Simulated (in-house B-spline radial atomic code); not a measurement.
# Rg²⁴⁺: excited configurations

How much energy does it take to promote electrons of Rg²⁴⁺ to other shells? Each configuration is solved by itself and compared with the reference.

Program: in-house B-spline radial atomic code version 1. Level of theory: Dirac-Hartree-Fock, average of configuration, Fermi nucleus, basis-set limit. These are calculated values, not measurements, unless marked.

## Step 1: Starting point

- element: roentgenium (Z = 111)
- charge: +24
- electrons: 87
- configuration: [Xe] 4f14 5d10 5f7 6s2
- Hamiltonian: Dirac-Coulomb
- nucleus: Fermi, rms radius 6.052 fm

Outer shells as boxes (Hund's rule):

[Xe] 4f14 5d10 5f7 6s2
```
[Xe] core
4f [↑↓][↑↓][↑↓][↑↓][↑↓][↑↓][↑↓]
5d [↑↓][↑↓][↑↓][↑↓][↑↓]
5f [↑ ][↑ ][↑ ][↑ ][↑ ][↑ ][↑ ]
6s [↑↓]
```

The boxes draw the filling by Hund's rule, which heavy ions in jj coupling don't follow; these runs average over all states of the configuration.

The configuration is taken from the isoelectronic series, and need not be the lowest at this charge.

Settings, as recorded:

```ini
Z = 111
electrons = 87.0
configuration = [Xe] 4f14 5d10 5f7 6s2
hamiltonian = dirac
method = hf
spin_polarised = False
nucleus = fermi
rms_radius = 6.0522139476378785
mass_number = 282
atomic_mass = 282.169343
speed_of_light = 137.035999084
```

From the earlier run of the reference: total energy -45955.669772 hartree. Levels, eight at most:

| orbital | occupation | energy (eV) | <r> (bohr) |
| --- | --- | --- | --- |
| 5s1/2 | 2 | -1346.98 | 0.4587 |
| 5p1/2 | 2 | -1233.58 | 0.4664 |
| 5p3/2 | 4 | -1022.10 | 0.5403 |
| 5d3/2 | 4 | -851.72 | 0.5626 |
| 5d5/2 | 6 | -819.65 | 0.5837 |
| 6s1/2 | 2 | -630.32 | 0.8382 |
| 5f5/2 | 3 | -619.04 | 0.6297 |
| 5f7/2 | 4 | -611.74 | 0.6397 |

## Step 2: Configuration [Xe] 4f13 5d10 5f7 6s2 7f1

The settings differ from step 1 so:

```diff
@@ -2,3 +2,3 @@
 electrons = 87.0
-configuration = [Xe] 4f14 5d10 5f7 6s2
+configuration = [Xe] 4f13 5d10 5f7 6s2 7f1
 hamiltonian = dirac
```

Main fields of the result record, rounded:

```text
{
  "status": "converged",
  "iterations": 9,
  "energy [hartree]": {"total": -45907.040218, "kinetic": 64886.2547309, "nuclear": -124506.855786, "coulomb": 14344.6517827, "exact_exchange": -631.090945659},
  "breit [hartree]": {"gaunt": 85.43685, "retardation": -8.666028, "frequency_dependence": -2.450809},
  "qed [hartree]": {"uehling": -28.97598, "wichmann_kroll": 1.821541},
  "recoil [hartree]": 0.04385233,
  "orbitals [hartree, bohr; first row names the columns]": [
    ["name", "occ", "eps", "<r>"],
    ["1s1/2", 2.0, -6924.6878, 0.0099944],
    ["2s1/2", 2.0, -1428.3052, 0.040984],
    ["2p1/2", 2.0, -1389.2224, 0.031928],
    ["2p3/2", 4.0, -1010.5455, 0.045103],
    ["3s1/2", 2.0, -403.23582, 0.10843],
    ["3p1/2", 2.0, -384.59347, 0.10042],
    ["3p3/2", 4.0, -292.5377, 0.12376],
    ["3d3/2", 4.0, -263.88907, 0.10566],
    ["3d5/2", 6.0, -248.06313, 0.11204],
    ["4s1/2", 2.0, -133.0612, 0.23213],
    ["4p1/2", 2.0, -123.99341, 0.2278],
    ["4p3/2", 4.0, -97.365478, 0.26911],
    ["4d3/2", 4.0, -83.344176, 0.26038],
    ["4d5/2", 6.0, -78.955687, 0.27147],
    ["5s1/2", 2.0, -50.746725, 0.45558],
    ["5p1/2", 2.0, -46.562003, 0.46274],
    ["5p3/2", 4.0, -38.624466, 0.53531],
    ["4f5/2", 5.5714, -60.747511, 0.25034],
    ["4f7/2", 7.4286, -59.469907, 0.25545],
    ["5d3/2", 4.0, -32.3227, 0.55586],
    ["5d5/2", 6.0, -31.107923, 0.57643],
    ["5f5/2", 3.0, -23.670619, 0.61744],
    ["5f7/2", 4.0, -23.38778, 0.62719],
    ["6s1/2", 2.0, -23.805288, 0.82781],
    ["7f5/2", 0.42857, -9.0182228, 1.8685],
    ["7f7/2", 0.57143, -8.9617039, 1.8814]
  ],
  "sum_r [bohr^k]": {"-1": 1122.494, "1": 27.8654, "2": 17.04551},
  "energy_minus_base [hartree]": 48.6295542
}
```

Wall time 1.6 s (1 thread, shared host).

energy_minus_base is the energy less that of the reference run.

## Step 3: [Xe] 4f13 5d10 5f7 6s2 7d1

The settings differ from step 2 so:

```diff
@@ -2,3 +2,3 @@
 electrons = 87.0
-configuration = [Xe] 4f13 5d10 5f7 6s2 7f1
+configuration = [Xe] 4f13 5d10 5f7 6s2 7d1
 hamiltonian = dirac
```

Results of the run:

```text
{
  "status": "converged",
  "iterations": 9,
  "energy [hartree]": {"total": -45908.7128098, "kinetic": 64888.1755725, "nuclear": -124515.366598, "coulomb": 14349.6096999, "exact_exchange": -631.131483961},
  "breit [hartree]": {"gaunt": 85.44188, "retardation": -8.666832, "frequency_dependence": -2.450873},
  "qed [hartree]": {"uehling": -28.97591, "wichmann_kroll": 1.821537},
  "recoil [hartree]": 0.04385528,
  "orbitals [hartree, bohr; first row names the columns]": [
    ["name", "occ", "eps", "<r>"],
    ["1s1/2", 2.0, -6924.6106, 0.0099944],
    ["2s1/2", 2.0, -1428.2337, 0.040984],
    ["2p1/2", 2.0, -1389.149, 0.031928],
    ["2p3/2", 4.0, -1010.4756, 0.045103],
    ["3s1/2", 2.0, -403.17831, 0.10843],
    ["3p1/2", 2.0, -384.53478, 0.10042],
    ["3p3/2", 4.0, -292.48092, 0.12376],
    ["3d3/2", 4.0, -263.83061, 0.10566],
    ["3d5/2", 6.0, -248.00547, 0.11204],
    ["4s1/2", 2.0, -133.00647, 0.23213],
    ["4p1/2", 2.0, -123.93883, 0.2278],
    ["4p3/2", 4.0, -97.310232, 0.26911],
    ["4d3/2", 4.0, -83.28967, 0.26037],
    ["4d5/2", 6.0, -78.901179, 0.27146],
    ["5s1/2", 2.0, -50.692823, 0.45557],
    ["5p1/2", 2.0, -46.50828, 0.46273],
    ["5p3/2", 4.0, -38.570414, 0.53532],
    ["4f5/2", 5.5714, -60.692079, 0.25035],
    ["4f7/2", 7.4286, -59.414444, 0.25546],
    ["5d3/2", 4.0, -32.269263, 0.55586],
    ["5d5/2", 6.0, -31.054696, 0.57643],
    ["5f5/2", 3.0, -23.615362, 0.61765],
    ["5f7/2", 4.0, -23.332579, 0.6274],
    ["6s1/2", 2.0, -23.756533, 0.82784],
    ["7d3/2", 0.4, -10.780358, 1.6564],
    ["7d5/2", 0.6, -10.577657, 1.6894]
  ],
  "sum_r [bohr^k]": {"-1": 1122.57, "1": 27.66728, "2": 16.22815},
  "energy_minus_base [hartree]": 46.9569624
}
```

It took 1.7 s on 1 thread, shared host.

## Step 4: Configuration [Xe] 4f14 5d10 5f6 6s2 8g1

The settings differ from step 3 so:

```diff
@@ -2,3 +2,3 @@
 electrons = 87.0
-configuration = [Xe] 4f13 5d10 5f7 6s2 7d1
+configuration = [Xe] 4f14 5d10 5f6 6s2 8g1
 hamiltonian = dirac
```

Results of the run:

```text
{
  "status": "converged",
  "iterations": 9,
  "energy [hartree]": {"total": -45938.6588326, "kinetic": 64912.3486302, "nuclear": -124627.408553, "coulomb": 14411.6308646, "exact_exchange": -635.229774608},
  "breit [hartree]": {"gaunt": 85.4531, "retardation": -8.665387, "frequency_dependence": -2.449278},
  "qed [hartree]": {"uehling": -28.97248, "wichmann_kroll": 1.821323},
  "recoil [hartree]": 0.04383874,
  "orbitals [hartree, bohr; first row names the columns]": [
    ["name", "occ", "eps", "<r>"],
    ["1s1/2", 2.0, -6923.567, 0.0099943],
    ["2s1/2", 2.0, -1427.1147, 0.040982],
    ["2p1/2", 2.0, -1388.0502, 0.031927],
    ["2p3/2", 4.0, -1009.3455, 0.045101],
    ["3s1/2", 2.0, -401.98466, 0.10844],
    ["3p1/2", 2.0, -383.34703, 0.10042],
    ["3p3/2", 4.0, -291.31036, 0.12379],
    ["3d3/2", 4.0, -262.6592, 0.10569],
    ["3d5/2", 6.0, -246.83463, 0.11208],
    ["4s1/2", 2.0, -132.13744, 0.23256],
    ["4p1/2", 2.0, -123.06828, 0.22828],
    ["4p3/2", 4.0, -96.593118, 0.26989],
    ["4d3/2", 4.0, -82.568743, 0.26132],
    ["4d5/2", 6.0, -78.216888, 0.27253],
    ["5s1/2", 2.0, -50.46434, 0.45785],
    ["5p1/2", 2.0, -46.286725, 0.46532],
    ["5p3/2", 4.0, -38.464103, 0.53844],
    ["4f5/2", 6.0, -59.840064, 0.25202],
    ["4f7/2", 8.0, -58.577106, 0.25723],
    ["5d3/2", 4.0, -32.170383, 0.5599],
    ["5d5/2", 6.0, -30.97833, 0.58061],
    ["5f5/2", 2.5714, -23.60562, 0.62374],
    ["5f7/2", 3.4286, -23.331258, 0.63348],
    ["6s1/2", 2.0, -23.856664, 0.83118],
    ["8g7/2", 0.44444, -5.5325679, 2.9739],
    ["8g9/2", 0.55556, -5.5253085, 2.9782]
  ],
  "sum_r [bohr^k]": {"-1": 1123.58, "1": 28.74383, "2": 22.96919},
  "energy_minus_base [hartree]": 17.0109397
}
```

Run time: 2 s. Hardware: 1 thread, shared host.

Radial density 4πr²n(r) and radial functions P(r) = rR(r):

| r (bohr) | 4πr²n | 5f7/2 | 8g9/2 |
| --- | --- | --- | --- |
| 0.00147 | 100.0 | 0.0000 | 0.0000 |
| 0.00235 | 144.3 | 0.0000 | 0.0000 |
| 0.00374 | 184.5 | 0.0000 | 0.0000 |
| 0.00596 | 199.9 | 0.0001 | 0.0000 |
| 0.00951 | 180.6 | 0.0005 | 0.0000 |
| 0.0152 | 168.5 | 0.0024 | 0.0000 |
| 0.0242 | 209.9 | 0.0120 | 0.0001 |
| 0.0386 | 213.7 | 0.0526 | 0.0005 |
| 0.0615 | 190.3 | 0.1886 | 0.0036 |
| 0.0981 | 223.9 | 0.5053 | 0.0196 |
| 0.156 | 154.6 | 0.8434 | 0.0807 |
| 0.249 | 163.0 | 0.4955 | 0.2336 |
| 0.398 | 69.33 | -0.8087 | 0.3988 |
| 0.634 | 49.25 | -1.4252 | 0.1653 |
| 1.01 | 7.130 | -0.6224 | -0.4499 |
| 1.61 | 0.1518 | -0.0562 | 0.2880 |
| 2.57 | 0.02364 | -0.0004 | -0.1505 |
| 4.10 | 0.2629 | 0.0000 | -0.5139 |
| 6.54 | 0.0001003 | 0.0000 | -0.0101 |
| 10.4 | 4.348e-10 | 0.0000 | 0.0000 |

Clear maxima of the radial density (full grid of the record): 0.0060, 0.030, 0.098, 0.20, 2.0, 3.2 bohr.

X-ray form factor of the spherical density:

| sinθ/λ (1/Å) | f (electrons) |
| --- | --- |
| 0 | 87.000 |
| 0.1 | 85.506 |
| 0.2 | 82.366 |
| 0.3 | 78.318 |
| 0.4 | 73.184 |
| 0.6 | 62.080 |
| 0.8 | 52.065 |
| 1 | 44.357 |
| 1.4 | 34.217 |
| 1.8 | 27.368 |
| 2.5 | 18.885 |
| 4 | 11.897 |
| 6 | 7.320 |

## Step 5: Configuration [Xe] 4f14 5d10 5f6 6s2 9p1

The settings differ from step 4 so:

```diff
@@ -2,3 +2,3 @@
 electrons = 87.0
-configuration = [Xe] 4f14 5d10 5f6 6s2 8g1
+configuration = [Xe] 4f14 5d10 5f6 6s2 9p1
 hamiltonian = dirac
```

Results of the run:

```text
{
  "status": "converged",
  "iterations": 9,
  "energy [hartree]": {"total": -45939.4164872, "kinetic": 64913.8565247, "nuclear": -124627.95116, "coulomb": 14409.9168077, "exact_exchange": -635.238659605},
  "breit [hartree]": {"gaunt": 85.45926, "retardation": -8.666255, "frequency_dependence": -2.449587},
  "qed [hartree]": {"uehling": -28.97271, "wichmann_kroll": 1.821341},
  "recoil [hartree]": 0.04383947,
  "orbitals [hartree, bohr; first row names the columns]": [
    ["name", "occ", "eps", "<r>"],
    ["1s1/2", 2.0, -6923.5657, 0.0099943],
    ["2s1/2", 2.0, -1427.1222, 0.040983],
    ["2p1/2", 2.0, -1388.056, 0.031927],
    ["2p3/2", 4.0, -1009.3543, 0.045101],
    ["3s1/2", 2.0, -402.00225, 0.10844],
    ["3p1/2", 2.0, -383.36386, 0.10043],
    ["3p3/2", 4.0, -291.32968, 0.12379],
    ["3d3/2", 4.0, -262.67622, 0.10569],
    ["3d5/2", 6.0, -246.85238, 0.11208],
    ["4s1/2", 2.0, -132.16417, 0.23256],
    ["4p1/2", 2.0, -123.09475, 0.22828],
    ["4p3/2", 4.0, -96.62028, 0.26989],
    ["4d3/2", 4.0, -82.59468, 0.26132],
    ["4d5/2", 6.0, -78.242947, 0.27253],
    ["5s1/2", 2.0, -50.488822, 0.4578],
    ["5p1/2", 2.0, -46.310758, 0.46526],
    ["5p3/2", 4.0, -38.485693, 0.53836],
    ["4f5/2", 6.0, -59.865102, 0.25202],
    ["4f7/2", 8.0, -58.602253, 0.25722],
    ["5d3/2", 4.0, -32.190385, 0.55981],
    ["5d5/2", 6.0, -30.997758, 0.58051],
    ["5f5/2", 2.5714, -23.623585, 0.62355],
    ["5f7/2", 3.4286, -23.348973, 0.63328],
    ["6s1/2", 2.0, -23.871656, 0.83089],
    ["9p1/2", 0.33333, -6.5617413, 2.8397],
    ["9p3/2", 0.66667, -6.1480349, 3.032]
  ],
  "sum_r [bohr^k]": {"-1": 1123.585, "1": 28.7322, "2": 22.6926},
  "energy_minus_base [hartree]": 16.253285
}
```

Run time: 1.5 s. Hardware: 1 thread, shared host.

## Step 6: Configuration [Xe] 4f14 5d9 5f7 6s2 6g1

The settings differ from step 5 so:

```diff
@@ -2,3 +2,3 @@
 electrons = 87.0
-configuration = [Xe] 4f14 5d10 5f6 6s2 9p1
+configuration = [Xe] 4f14 5d9 5f7 6s2 6g1
 hamiltonian = dirac
```

Results of the run:

```text
{
  "status": "converged",
  "iterations": 9,
  "energy [hartree]": {"total": -45935.3784336, "kinetic": 64907.729266, "nuclear": -124644.138913, "coulomb": 14434.9035577, "exact_exchange": -633.872344279},
  "breit [hartree]": {"gaunt": 85.42124, "retardation": -8.660578, "frequency_dependence": -2.448928},
  "qed [hartree]": {"uehling": -28.97293, "wichmann_kroll": 1.821351},
  "recoil [hartree]": 0.04384278,
  "orbitals [hartree, bohr; first row names the columns]": [
    ["name", "occ", "eps", "<r>"],
    ["1s1/2", 2.0, -6923.4201, 0.0099943],
    ["2s1/2", 2.0, -1426.9357, 0.040981],
    ["2p1/2", 2.0, -1387.8823, 0.031926],
    ["2p3/2", 4.0, -1009.1576, 0.045099],
    ["3s1/2", 2.0, -401.71499, 0.10844],
    ["3p1/2", 2.0, -383.08552, 0.10042],
    ["3p3/2", 4.0, -291.03387, 0.12378],
    ["3d3/2", 4.0, -262.39496, 0.10569],
    ["3d5/2", 6.0, -246.56491, 0.11208],
    ["4s1/2", 2.0, -131.83384, 0.23256],
    ["4p1/2", 2.0, -122.76376, 0.22828],
    ["4p3/2", 4.0, -96.290623, 0.26988],
    ["4d3/2", 4.0, -82.26054, 0.26161],
    ["4d5/2", 6.0, -77.90845, 0.27286],
    ["5s1/2", 2.0, -50.125806, 0.45772],
    ["5p1/2", 2.0, -45.934697, 0.46516],
    ["5p3/2", 4.0, -38.106912, 0.53847],
    ["4f5/2", 6.0, -59.544347, 0.25199],
    ["4f7/2", 8.0, -58.28124, 0.2572],
    ["5d3/2", 3.6, -31.883324, 0.55966],
    ["5d5/2", 5.4, -30.693715, 0.58031],
    ["5f5/2", 3.0, -23.266028, 0.6242],
    ["5f7/2", 4.0, -22.991457, 0.63393],
    ["6s1/2", 2.0, -23.549562, 0.83208],
    ["6g7/2", 0.44444, -10.24066, 1.4028],
    ["6g9/2", 0.55556, -10.222318, 1.4065]
  ],
  "sum_r [bohr^k]": {"-1": 1123.73, "1": 27.23402, "2": 15.24588},
  "energy_minus_base [hartree]": 20.2913387
}
```

Run time: 1.6 s. Hardware: 1 thread, shared host.

## Step 7: The excitation energies

| net move | configuration | energy above the reference (eV) | largest <r> (bohr) |
| --- | --- | --- | --- |
| 5f → 9p | [Xe] 4f14 5d10 5f6 6s2 9p1 | 442.27 | 3.03 |
| 5f → 8g | [Xe] 4f14 5d10 5f6 6s2 8g1 | 462.89 | 2.98 |
| 5d → 6g | [Xe] 4f14 5d9 5f7 6s2 6g1 | 552.16 | 1.41 |
| 4f → 7d | [Xe] 4f13 5d10 5f7 6s2 7d1 | 1277.76 | 1.69 |
| 4f → 7f | [Xe] 4f13 5d10 5f7 6s2 7f1 | 1323.28 | 1.88 |

Quantum defects of the promoted electron, δ = n − ζ/√(−2ε) with ζ = 25 and ε its orbital energy in hartree:

| promotion | δ |
| --- | --- |
| 5f → 9p | 1.949 |
| 5f → 8g | 0.482 |
| 4f → 7d | 1.585 |
| 4f → 7f | 1.103 |

At the bottom stands 5f → 9p (442.27 eV), at the top 4f → 7f (1323.28 eV). Koopmans' estimate of the ionisation threshold is 611.74 eV; 2 configurations exceed it by over 2 % and could autoionise. Two partly filled shells share a symmetry and can mix in the average, which may lower the energy, for: 4f → 7d; 4f → 7f. These are averages over configurations, without correlation, not spectroscopic levels.
